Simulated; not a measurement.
# HfPtPbAu2: a trial structure relaxed, part 3 of 3

Where does this trial cell of HfPtPbAu2 go when cell and atoms are let free?

DFT PBE, scalar-relativistic, plane waves, PAW. Earlier steps stand in the parts before.

### Step 4. Full relaxation

The end of the coarse run is made exact in the group found at a tolerance of 0.06 Å and reduced to its primitive cell.

Contents of input.yaml:

```yaml
crystal:
  lattice:
    - [3.1657354642, 0.0, 0.0]
    - [-1.5828677321, 2.7416073336, 0.0]
    - [0.0, 0.0, 11.8134112032]
  atoms:
    - { symbol: Hf, position: [0.0, 0.0, 0.0023210921] }
    - { symbol: Pt, position: [0.3333333333, 0.6666666667, 0.6308390485] }
    - { symbol: Pb, position: [0.3333333333, 0.6666666667, 0.2366811607] }
    - { symbol: Au, position: [0.6666666667, 0.3333333333, 0.448758192] }
    - { symbol: Au, position: [0.6666666667, 0.3333333333, 0.8172750667] }
basis:
  ecutwfc: 420
kpoints:
  mp_grid: { grid: [12, 12, 4] }
hamiltonian:
  xc: pbe
scf:
  occupations: { method: gaussian, width: 0.1 }
output:
  forces: true
  stress: true
  eigenvalues: true
  write_density: true
  write_potential: true
  elf: true
  volumetric_format: npy
relax:
  adjacent_minimum: "off"
  f_tol: 0.01
  max_steps: 80
  cell: { stress_tol: 0.05 }
```

On the command line:

```console
$ dft run input.yaml --threads 1 --pin off --max-ram 2560MiB --backend cpu --events-out ev --progress --plain --runs-dir out
```

The program printed:

```text
Warning: RAYON_NUM_THREADS=1 ignored (pool sized by the plan → 1); use --threads N
Engine: dft, aarch64-unknown-linux-gnu
Pseudopotentials: kind: paw
Pseudopotential: Hf, paw, valence charge 26, recommended cutoff 420 eV (normal), Hf.paw
Pseudopotential: Pt, paw, valence charge 18, recommended cutoff 420 eV (normal), Pt.paw
Pseudopotential: Pb, paw, valence charge 14, recommended cutoff 420 eV (normal), Pb.paw
Pseudopotential: Au, paw, valence charge 19, recommended cutoff 420 eV (normal), Au.paw
Functional definition: PBE
  parameter kappa = 0.804
  parameter beta = 0.06672455060314922
  exchange = pbe_x(kappa = kappa, mu = beta*pi^2/3)
  correlation = pbe_c(beta = beta)
Crystal: 5 atoms, lattice volume = 102.531 Å³
Basis set: ecut = 420 eV, 1995 PW (Γ), exchange–correlation on 48×48×160 points (8 copies of the dense FFT grid, shifted against one another)
Bands: 58, of which v1, the nominal top of the filled ones, is band 48 counted from 1 (47 counted from 0)
Symmetry: 6 space group operations
Space group: P3m1 (ITA 156), of the structure as read, at distance tolerance 4.7e-5 Å
k-points: 69 of 576 (time reversal used)
Non-local potential: Hf, projectors of the file, l = 0: 3, l = 1: 2, l = 2: 2, l = 3: 3
Non-local potential: Pt, projectors of the file, l = 0: 3, l = 1: 2, l = 2: 2, l = 3: 1
Non-local potential: Pb, projectors of the file, l = 0: 2, l = 1: 2, l = 2: 2, l = 3: 2
Non-local potential: Au, projectors of the file, l = 0: 3, l = 1: 2, l = 2: 2, l = 3: 1
PAW form: soft (Blöchl's): semilocal exchange-correlation on the pseudo side does not see the compensation charge
PAW one-centre angular grid: Hf, 590 points (default); XC on 64 Gauss nodes
PAW one-centre angular grid: Pt, 590 points (default); XC on 64 Gauss nodes
PAW one-centre angular grid: Pb, 590 points (default); XC on 64 Gauss nodes
PAW one-centre angular grid: Au, 590 points (default); XC on 64 Gauss nodes
Initial density: superposition of atomic densities (neutral atoms: chi_scale 0, normalization atom), corrected by the library's trained network
Initial wavefunctions: pseudopotential atomic-orbital guess
Functional: x = pbe(κ = 0.804, μ = 0.2195149727645171), c = pbe(β = 0.06672455060314922)
SCF iter   1: F=—  HF=-66448.877893 eV  |F-HF|=—  |Δ(HF+E_count)|=         —  Δρ=5.25e-3  dr2=2.88e-1  ethr=1.77e-3  ⟨swp⟩=6.5  Hψ=13297  notcnv=0  defer=52
preconditioner: auto → Kerker (q_TF=auto, 2.699 Å⁻¹)  [metal: Δε(μ)=0.016 eV  Ē_g=11.386 eV  σ=0.100 eV  W_gap=0.09  n_scr=40 (ndim 8)  ℏωp=29.3 eV  f_vac=0.000  D(μ)=3.57/eV (n_scr^D=26)]
SCF iter   2: F=—  HF=-66448.874003 eV  |F-HF|=—  |Δ(HF+E_count)|=   3.89e-3  Δρ=3.01e-3  dr2=1.19e-1  ethr=3.00e-4  ⟨swp⟩=1.1  Hψ=4628  notcnv=0  defer=67
SCF iter   3: F=—  HF=-66448.869263 eV  |F-HF|=—  |Δ(HF+E_count)|=   4.74e-3  Δρ=7.20e-4  dr2=8.00e-3  ethr=1.24e-4  ⟨swp⟩=1.0  Hψ=3790  notcnv=0  defer=67
SCF iter   4: F=—  HF=-66448.868802 eV  |F-HF|=—  |Δ(HF+E_count)|=   4.61e-4  Δρ=6.16e-4  dr2=2.20e-3  ethr=8.34e-6  ⟨swp⟩=2.0  Hψ=5651  notcnv=0  defer=67
SCF iter   5: F=—  HF=-66448.868445 eV  |F-HF|=—  |Δ(HF+E_count)|=   3.57e-4  Δρ=2.71e-4  dr2=4.92e-4  ethr=2.29e-6  ⟨swp⟩=2.0  Hψ=4342  notcnv=0  defer=67
SCF iter   6: F=—  HF=-66448.868389 eV  |F-HF|=—  |Δ(HF+E_count)|=   5.63e-5  Δρ=8.50e-5  dr2=3.38e-5  ethr=5.13e-7  ⟨swp⟩=1.5  Hψ=3956  notcnv=0  defer=67
SCF iter   7: F=—  HF=-66448.868374 eV  |F-HF|=—  |Δ(HF+E_count)|=   1.45e-5  Δρ=2.91e-5  dr2=1.71e-6  ethr=3.52e-8  ⟨swp⟩=2.1  Hψ=6819  notcnv=0  defer=67
SCF iter   8: F=—  HF=-66448.868374 eV  |F-HF|=—  |Δ(HF+E_count)|=   3.19e-7  Δρ=8.85e-6  dr2=1.42e-7  ethr=1.78e-9  ⟨swp⟩=2.0  Hψ=5189  notcnv=0  defer=67
SCF iter   9: F=-66448.868374 eV  HF=-66448.868374 eV  |F-HF|=2.27e-8  |Δ(HF+E_count)|=   6.23e-9  Δρ=3.35e-6  dr2=2.12e-8  ethr=1.04e-10  ⟨swp⟩=14.4  Hψ=27932  notcnv=0
SCF 1 converged in 9 iterations: F = -66448.868374 eV  dr2 = 2.12e-8
relax step   1: F+E_penalty+E_count = -66448.86837377 eV  Δ(F+E_penalty+E_count) = +0.000e0 eV  max|allowed force component| = 1.356e-1 eV/Å  Δτ_max = 0.0000 Å  P = +0.171 GPa  Ω = 102.531 Å³  (9 SCF iters, dr2 threshold 1.00e-7 eV, accepted)
Crystal: 5 atoms, lattice volume = 102.838 Å³
Basis set: ecut = 420 eV, 2031 PW (Γ), exchange–correlation on 48×48×160 points (8 copies of the dense FFT grid, shifted against one another)
Initial density: handed on by an earlier stage of this run
Initial wavefunctions: those handed on with the density
iter 1 solved again at ethr=4.59e-4 eV; its pass at ethr=3.10e-3 eV (dr2=4.40e-1 eV) is discarded
SCF iter   1: F=—  HF=-66448.907920 eV  |F-HF|=—  |Δ(HF+E_count)|=         —  Δρ=6.52e-3  dr2=4.39e-1  ethr=4.59e-4  ⟨swp⟩=1.9  Hψ=16849  notcnv=0
preconditioner: auto → Kerker (q_TF=auto, 2.697 Å⁻¹)  [metal: Δε(μ)=0.030 eV  Ē_g=11.360 eV  σ=0.100 eV  W_gap=0.17  n_scr=40 (ndim 8)  ℏωp=29.3 eV  f_vac=0.000  D(μ)=3.65/eV (n_scr^D=38)]
SCF iter   2: F=—  HF=-66448.886334 eV  |F-HF|=—  |Δ(HF+E_count)|=   2.16e-2  Δρ=3.72e-3  dr2=2.11e-1  ethr=4.57e-4  ⟨swp⟩=2.0  Hψ=4562  notcnv=0
SCF iter   3: F=—  HF=-66448.870580 eV  |F-HF|=—  |Δ(HF+E_count)|=   1.58e-2  Δρ=1.08e-3  dr2=1.70e-2  ethr=2.20e-4  ⟨swp⟩=2.0  Hψ=4645  notcnv=0
SCF iter   4: F=—  HF=-66448.870445 eV  |F-HF|=—  |Δ(HF+E_count)|=   1.35e-4  Δρ=1.05e-3  dr2=4.64e-3  ethr=1.77e-5  ⟨swp⟩=2.0  Hψ=6283  notcnv=0
SCF iter   5: F=—  HF=-66448.868625 eV  |F-HF|=—  |Δ(HF+E_count)|=   1.82e-3  Δρ=4.23e-4  dr2=8.79e-4  ethr=4.83e-6  ⟨swp⟩=2.0  Hψ=5894  notcnv=0
SCF iter   6: F=—  HF=-66448.868566 eV  |F-HF|=—  |Δ(HF+E_count)|=   5.90e-5  Δρ=1.65e-4  dr2=6.02e-5  ethr=9.15e-7  ⟨swp⟩=2.0  Hψ=6686  notcnv=0
SCF iter   7: F=—  HF=-66448.868527 eV  |F-HF|=—  |Δ(HF+E_count)|=   3.92e-5  Δρ=3.84e-5  dr2=7.15e-6  ethr=6.27e-8  ⟨swp⟩=2.0  Hψ=6791  notcnv=0
SCF iter   8: F=—  HF=-66448.868526 eV  |F-HF|=—  |Δ(HF+E_count)|=   9.55e-7  Δρ=1.19e-5  dr2=8.38e-7  ethr=7.45e-9  ⟨swp⟩=2.0  Hψ=5747  notcnv=0
SCF iter   9: F=-66448.868526 eV  HF=-66448.868526 eV  |F-HF|=8.50e-8  |Δ(HF+E_count)|=   1.01e-7  Δρ=3.91e-6  dr2=9.40e-8  ethr=5.21e-10  ⟨swp⟩=11.8  Hψ=28189  notcnv=0
SCF 2 converged in 9 iterations: F = -66448.868526 eV  dr2 = 9.40e-8
relax step   2: F+E_penalty+E_count = -66448.86852557 eV  Δ(F+E_penalty+E_count) = -1.518e-4 eV  max|allowed force component| = 1.855e-1 eV/Å  Δτ_max = 0.0366 Å  P = -0.378 GPa  Ω = 102.838 Å³  energy of the carried Pulay correction = -8.200e-5 eV  (9 SCF iters, dr2 threshold 5.00e-7 eV, accepted)
Crystal: 5 atoms, lattice volume = 102.649 Å³
iter 1 solved again at ethr=1.41e-4 eV; its pass at ethr=3.10e-3 eV (dr2=1.35e-1 eV) is discarded
SCF iter   1: F=—  HF=-66448.883716 eV  |F-HF|=—  |Δ(HF+E_count)|=         —  Δρ=3.74e-3  dr2=1.37e-1  ethr=1.41e-4  ⟨swp⟩=1.8  Hψ=13254  notcnv=0
preconditioner: auto → Kerker (q_TF=auto, 2.698 Å⁻¹)  [metal: Δε(μ)=0.024 eV  Ē_g=11.379 eV  σ=0.100 eV  W_gap=0.13  n_scr=40 (ndim 8)  ℏωp=29.3 eV  f_vac=0.000  D(μ)=3.71/eV (n_scr^D=38)]
SCF iter   2: F=—  HF=-66448.876828 eV  |F-HF|=—  |Δ(HF+E_count)|=   6.89e-3  Δρ=2.14e-3  dr2=6.39e-2  ethr=1.41e-4  ⟨swp⟩=1.5  Hψ=4073  notcnv=0
SCF iter   3: F=—  HF=-66448.871889 eV  |F-HF|=—  |Δ(HF+E_count)|=   4.94e-3  Δρ=6.03e-4  dr2=4.81e-3  ethr=6.66e-5  ⟨swp⟩=2.0  Hψ=4503  notcnv=0
SCF iter   4: F=—  HF=-66448.871805 eV  |F-HF|=—  |Δ(HF+E_count)|=   8.33e-5  Δρ=4.75e-4  dr2=1.03e-3  ethr=5.01e-6  ⟨swp⟩=2.0  Hψ=5985  notcnv=0
SCF iter   5: F=—  HF=-66448.871461 eV  |F-HF|=—  |Δ(HF+E_count)|=   3.44e-4  Δρ=1.97e-4  dr2=2.22e-4  ethr=1.07e-6  ⟨swp⟩=2.0  Hψ=5980  notcnv=0
SCF iter   6: F=—  HF=-66448.871447 eV  |F-HF|=—  |Δ(HF+E_count)|=   1.38e-5  Δρ=4.83e-5  dr2=1.11e-5  ethr=2.31e-7  ⟨swp⟩=1.2  Hψ=4174  notcnv=0
SCF iter   7: F=—  HF=-66448.871446 eV  |F-HF|=—  |Δ(HF+E_count)|=   9.77e-7  Δρ=2.08e-5  dr2=2.05e-6  ethr=1.16e-8  ⟨swp⟩=2.0  Hψ=5411  notcnv=0
SCF iter   8: F=-66448.871446 eV  HF=-66448.871446 eV  |F-HF|=1.66e-7  |Δ(HF+E_count)|=   2.24e-7  Δρ=5.46e-6  dr2=1.79e-7  ethr=5.21e-10  ⟨swp⟩=11.1  Hψ=29088  notcnv=0
SCF 3 converged in 8 iterations: F = -66448.871446 eV  dr2 = 1.79e-7
relax step   3: F+E_penalty+E_count = -66448.87144608 eV  Δ(F+E_penalty+E_count) = -2.921e-3 eV  max|allowed force component| = 2.149e-2 eV/Å  Δτ_max = 0.0193 Å  P = +0.013 GPa  Ω = 102.649 Å³  energy of the carried Pulay correction = -3.158e-5 eV  (8 SCF iters, dr2 threshold 5.00e-7 eV, accepted)
[... 12 lines left out ...]
relax step   4: F+E_penalty+E_count = -66448.87154911 eV  Δ(F+E_penalty+E_count) = -1.030e-4 eV  max|allowed force component| = 8.341e-3 eV/Å  Δτ_max = 0.0014 Å  P = -0.031 GPa  Ω = 102.713 Å³  energy of the carried Pulay correction = -4.876e-5 eV  (8 SCF iters, dr2 threshold 2.89e-8 eV, accepted)
[... 10 lines left out ...]
relax step   5: F+E_penalty+E_count = -66448.87162957 eV  Δ(F+E_penalty+E_count) = -8.046e-5 eV  max|allowed force component| = 3.519e-3 eV/Å  Δτ_max = 0.0012 Å  P = +0.046 GPa  Ω = 102.678 Å³  energy of the carried Pulay correction = -3.924e-5 eV  (6 SCF iters, dr2 threshold 2.99e-8 eV, accepted)
Initial wavefunctions: pseudopotential atomic-orbital guess (no wavefunctions were taken with the density)
iter 1 solved again at ethr=7.84e-8 eV; its pass at ethr=3.10e-3 eV (dr2=7.53e-5 eV) is discarded
SCF iter   1: F=—  HF=-66448.871590 eV  |F-HF|=—  |Δ(HF+E_count)|=         —  Δρ=1.25e-4  dr2=3.89e-7  ethr=7.84e-8  ⟨swp⟩=3.9  Hψ=24669  notcnv=0
preconditioner: auto → Kerker (q_TF=auto, 2.698 Å⁻¹)  [metal: Δε(μ)=0.010 eV  Ē_g=11.376 eV  σ=0.100 eV  W_gap=0.06  n_scr=40 (ndim 8)  ℏωp=29.3 eV  f_vac=0.000  D(μ)=3.83/eV (n_scr^D=38)]
SCF iter   2: F=—  HF=-66448.871642 eV  |F-HF|=—  |Δ(HF+E_count)|=   5.24e-5  Δρ=6.37e-5  dr2=1.07e-7  ethr=4.06e-10  ⟨swp⟩=2.1  Hψ=6492  notcnv=0
SCF iter   3: F=—  HF=-66448.871660 eV  |F-HF|=—  |Δ(HF+E_count)|=   1.76e-5  Δρ=9.86e-7  dr2=3.81e-9  ethr=1.12e-10  ⟨swp⟩=2.3  Hψ=5073  notcnv=0
SCF iter   4: F=—  HF=-66448.871660 eV  |F-HF|=—  |Δ(HF+E_count)|=  5.53e-10  Δρ=6.19e-7  dr2=1.32e-9  ethr=3.97e-12  ⟨swp⟩=2.1  Hψ=6102  notcnv=0
SCF iter   5: F=—  HF=-66448.871660 eV  |F-HF|=—  |Δ(HF+E_count)|=  1.89e-10  Δρ=3.03e-7  dr2=4.97e-10  ethr=1.38e-12  ⟨swp⟩=2.0  Hψ=4485  notcnv=0
SCF iter   6: F=-66448.871660 eV  HF=-66448.871660 eV  |F-HF|=2.91e-11  |Δ(HF+E_count)|=  2.91e-11  Δρ=8.48e-8  dr2=3.50e-11  ethr=1.00e-12  ⟨swp⟩=6.1  Hψ=21128  notcnv=0
SCF 6 converged in 6 iterations: F = -66448.871660 eV  dr2 = 3.50e-11
relax step   6: F+E_penalty+E_count = -66448.87165978 eV  Δ(F+E_penalty+E_count) = -3.022e-5 eV  max|allowed force component| = 3.544e-3 eV/Å  Δτ_max = 0.0000 Å  P = +0.046 GPa  Ω = 102.678 Å³  stress off target by 4.75e-2 GPa  SCF on the basis re-selected at this cell (its energy is not comparable with the rows above)  (6 SCF iters)
basis re-selected at this cell: Δ(F+E_penalty+E_count) = -3.022e-5 eV, ΔP = +0.000 GPa vs the last step (what re-selecting the basis moved, of the pressure what is left beyond the Pulay correction that the steps carried, after the strain that the cell walked since its last selection, with what the two solves' SCF thresholds leave and, on support functions, any second-order correction that the steps lacked; it is no measure of the basis error at this ecutwfc). This SCF's stress stands 4.75e-2 GPa from its target on what of the cell is left free (relax.cell.stress_tol is 5.00e-2 GPa) and its largest allowed force component is 3.54e-3 eV/Å (relax.f_tol is 1.00e-2 eV/Å): within both
SCF converged after 6 iterations
Free energy (F): -66448.871660 eV
Harris-Foulkes:  -66448.871660 eV  (|F-HF|=2.91e-11)
Internal energy: -66448.852529 eV  (E = F + TS)
E sigma→0 (E₀):  -66448.862094 eV
Entropy (-TS):   -0.019131 eV (-3.826 meV/atom)
Fermi energy:    17.468220 eV
--- Per-component energies (eV) ---
  E_band       = -710.070696
  E_kinetic    = 2560.186072
  E_local      = -13443.838477  (includes V_loc(G=0)·N_el)
  E_nonlocal   = -546.367872
  E_hartree    = 5948.121024
  E_xc         = -1237.173702
  E_vxc        = -1250.107469  (∫ρ·V_xc dr)
  E_paw        = -46202.034219  (= ΣΔE_a)
  E_vpaw       = 73.811770  (= ΣTr[D̂ρ^β])
  E_aug_tail   = 0.003168  (compensation charges beyond the density's cutoff)
  E_ewald      = -13527.748524
  E_smearing   = -0.019131  (= −TS)
  E_closure    = 0.000000  (closes the sum)
  Σ components = -66448.871660   (vs F -66448.871660, Δ=0.00e0)
--- Forces (eV/Å), atoms counted from 1 ---
  atom   1  Hf    -0.00000000     0.00000000     0.00008053
  atom   2  Pt     0.00000000    -0.00000000     0.00354510
  atom   3  Pb     0.00000000     0.00000000     0.00136996
  atom   4  Au    -0.00000000     0.00000000    -0.00302940
  atom   5  Au     0.00000000     0.00000000    -0.00195833
  max |Σ_I F_I| component: 7.86e-6 eV/Å
--- Stress (GPa, compression-positive) ---
        0.047466      -0.000000       0.000000
       -0.000000       0.047466       0.000000
        0.000000       0.000000       0.043424
  P = ⅓ Tr σ = 0.0461 GPa (0.461 kbar)
--- Band table (eV; the first three rows and the last of 69) ---
  k-point 0: bands = ["-87.9621", "-87.4576", "-79.8149", "-44.5786", "-39.4722", "-39.3191", "-39.3191", "-38.9846", "-38.8524", "-38.8524", "-34.0624", "-34.0151", "-34.0151", "-13.3686", "-12.9039", "-12.9039", "0.3392", "0.3762", "0.3762", "0.7874", "0.7874", "5.4458", "5.4538", "5.4668", "5.4668", "5.4804", "5.4804", "5.5351", "5.6888", "9.6928", "10.3679", "11.8103", "12.2300", "13.1959", "13.1959", "13.6163", "13.6163", "13.7637", "13.7637", "14.0084", "14.1796", "14.1796", "14.8004", "15.5391", "15.8913", "15.8913", "16.8433", "16.8433", "17.8357", "19.1765", "19.1765", "21.1699", "21.5583", "21.5583", "24.8348", "26.9901", "26.9901", "28.0622"]
  k-point 1: bands = ["-87.9621", "-87.4576", "-79.8149", "-44.5786", "-39.4722", "-39.3191", "-39.3191", "-38.9846", "-38.8524", "-38.8524", "-34.0624", "-34.0151", "-34.0151", "-13.3686", "-12.9039", "-12.9039", "0.3393", "0.3762", "0.3762", "0.7874", "0.7874", "5.4458", "5.4538", "5.4668", "5.4668", "5.4804", "5.4804", "5.5351", "5.6906", "9.5326", "10.6865", "11.8116", "12.1240", "13.1960", "13.1960", "13.5537", "13.6173", "13.6173", "13.7630", "13.7630", "14.1787", "14.1787", "15.1228", "15.7581", "15.8926", "15.8926", "16.8429", "16.8429", "17.8175", "19.1759", "19.1759", "20.7930", "21.5581", "21.5581", "25.4404", "26.9939", "26.9939", "27.9512"]
  k-point 2: bands = ["-87.9621", "-87.4576", "-79.8149", "-44.5786", "-39.4722", "-39.3191", "-39.3191", "-38.9846", "-38.8524", "-38.8524", "-34.0624", "-34.0151", "-34.0151", "-13.3686", "-12.9039", "-12.9039", "0.3393", "0.3762", "0.3762", "0.7874", "0.7874", "5.4458", "5.4538", "5.4668", "5.4668", "5.4804", "5.4804", "5.5351", "5.6924", "9.4264", "11.0273", "11.8195", "11.9218", "13.1960", "13.1960", "13.2775", "13.6183", "13.6183", "13.7623", "13.7623", "14.1778", "14.1778", "15.2177", "15.8939", "15.8939", "16.0627", "16.8425", "16.8425", "17.7905", "19.1753", "19.1753", "20.4480", "21.5580", "21.5580", "26.2543", "26.9976", "26.9976", "27.4792"]
  k-point 68: bands = ["-87.9603", "-87.4558", "-79.8120", "-44.5352", "-39.4663", "-39.3548", "-39.3546", "-38.9780", "-38.8887", "-38.8880", "-34.0663", "-34.0661", "-34.0540", "-13.3158", "-13.3146", "-13.2687", "0.5472", "0.5485", "0.5850", "0.5879", "0.7674", "5.4570", "5.4594", "5.4676", "5.4752", "5.4759", "5.4772", "5.5148", "10.7148", "12.3761", "12.4296", "12.6582", "12.9102", "13.0185", "13.0275", "13.1502", "13.4515", "13.6161", "13.7965", "15.0197", "15.3538", "15.4335", "15.8205", "16.0080", "16.5841", "16.7482", "16.8898", "17.2827", "18.1251", "18.2067", "19.6075", "19.7742", "19.9487", "22.2418", "22.2556", "22.5985", "22.6895", "23.1256"]
--- Relaxed structure (5 steps of the walk, 5 accepted, 1 SCFs on fresh bases) ---
  F+E_penalty+E_count = -66448.87165978 eV   max|allowed force component| = 3.544e-3 eV/Å   (the final SCF, on the basis selected at the relaxed cell)
  cell:  # Å, volume = 102.6778 Å³
    - [3.1790630090442393, 6.947503428114851e-34, 0.0]
    - [-1.5895315045221197, 2.75314932606371, -1.8050143384880807e-33]
    - [0.0, -7.777691701752364e-33, 11.731345080335442]
  atoms:
    - { symbol: Hf, position: [2.758173179976044e-34, 9.085434533921686e-34, 0.0035630555486541185] }
    - { symbol: Pt, position: [0.33333333333333326, 0.6666666666666665, 0.630751697401423] }
    - { symbol: Pb, position: [0.33333333333333326, 0.6666666666666665, 0.235188348046267] }
    - { symbol: Au, position: [0.6666666666666665, 0.33333333333333326, 0.4487891703126451] }
    - { symbol: Au, position: [0.6666666666666665, 0.33333333333333326, 0.8175822886910115] }
```

It took 8.9 min on 1 thread of Arm Neoverse N1, shared host; peak memory 0.66 GiB.

The steps of the relaxation:

```csv
step,energy from step 1 (eV/cell),largest force component (eV/Å),pressure (GPa),volume (Å³)
1,0.0000,0.1356,0.17,102.53
2,-0.0002,0.1855,-0.38,102.84
3,-0.0031,0.0215,0.01,102.65
4,-0.0032,0.0083,-0.03,102.71
5,-0.0033,0.0035,0.05,102.68
6,-0.0033,0.0035,0.05,102.68
```

Step 1 is the start. Step 6 repeats the geometry before it on a plane-wave basis chosen anew for that cell, so its energy need not be comparable with the rows above.

|  | before | after | change |
| --- | --- | --- | --- |
| a (Å) | 3.166 | 3.179 | +0.4 % |
| b (Å) | 3.166 | 3.179 | +0.4 % |
| c (Å) | 11.813 | 11.731 | -0.7 % |
| volume (Å³/atom) | 20.51 | 20.54 | +0.1 % |
| shortest distance (Å) | 2.823 | 2.815 | -0.3 % |
| space group (0.01 Å) | P3m1 | P3m1 | same |

Forces and stress were held to the start's 6 operations: a distortion of lower symmetry was not tested.

Density in a lattice plane of the grid's cell (edges 3.18 and 11.73 Å, at 0.667 of the third edge), which holds Pt and Pb.

Values in e/Å³, 12 rows by 6 columns:
```
0.23 0.14 0.11 0.14 0.23 0.31
0.59 0.20 0.12 0.20 0.66 1.20
0.26 0.22 0.23 0.22 0.27 0.34
0.45 3.87 7.94 3.85 0.49 0.18
0.38 2.65 5.73 2.62 0.40 0.17
0.35 0.21 0.19 0.21 0.37 0.54
0.47 0.18 0.12 0.18 0.51 0.87
0.17 0.29 0.41 0.29 0.17 0.14
0.51 3.72 8.54 3.67 0.55 0.19
0.24 0.80 1.48 0.80 0.25 0.14
0.16 0.17 0.17 0.17 0.16 0.18
0.59 0.22 0.18 0.21 0.54 1.24
```
Columns run along the first of these edges and rows up along the second, over one cell in 6 and 12 even steps from the bottom left corner. Atoms in the plane (fractional): Pt at (0.33, 0.63), Pb at (0.33, 0.24).

ELF in the same plane.

Values, 12 rows by 6 columns:
```
0.26 0.22 0.20 0.23 0.27 0.28
0.33 0.19 0.13 0.19 0.33 0.40
0.20 0.20 0.22 0.21 0.21 0.23
0.27 0.57 0.66 0.57 0.28 0.21
0.25 0.50 0.62 0.51 0.25 0.20
0.24 0.20 0.20 0.20 0.24 0.29
0.29 0.18 0.14 0.18 0.29 0.36
0.22 0.31 0.34 0.31 0.22 0.19
0.35 0.18 0.01 0.18 0.35 0.23
0.33 0.38 0.36 0.38 0.33 0.27
0.16 0.38 0.50 0.39 0.16 0.11
0.24 0.28 0.55 0.27 0.23 0.39
```
Columns run along the first of these edges and rows up along the second, over one cell in 6 and 12 even steps from the bottom left corner. Atoms in the plane (fractional): Pt at (0.33, 0.63), Pb at (0.33, 0.24).

Both are smooth fields of the valence electrons: close to the nuclei they are not physical.

The highest ELF values outside the cores: 0.61 between the atoms, 1.8 Å from Hf.

### Step 5. Outcome

The summary covers parts 1 to 3.

| quantity | value |
| --- | --- |
| symmetry at the end (tolerance 0.05 Å) | space group P3m1 (No. 156) |
| conventional cell | a = 3.179 Å, b = 3.179 Å, c = 11.731 Å, α = 90.00°, β = 90.00°, γ = 120.00° |
| volume | 20.54 Å³/atom |
| energy over the elements | +0.12 eV/atom |
| gap on the mesh | none (metal) |

The space group P3m1 (No. 156) is kept, at nearly the size of the first guess. The formation energy is positive, so the separate elements lie lower. No finished test with a distortion of lower symmetry is shown, so the end may be a saddle point. The runs treat Au, Hf, Pb, Pt without spin-orbit coupling.
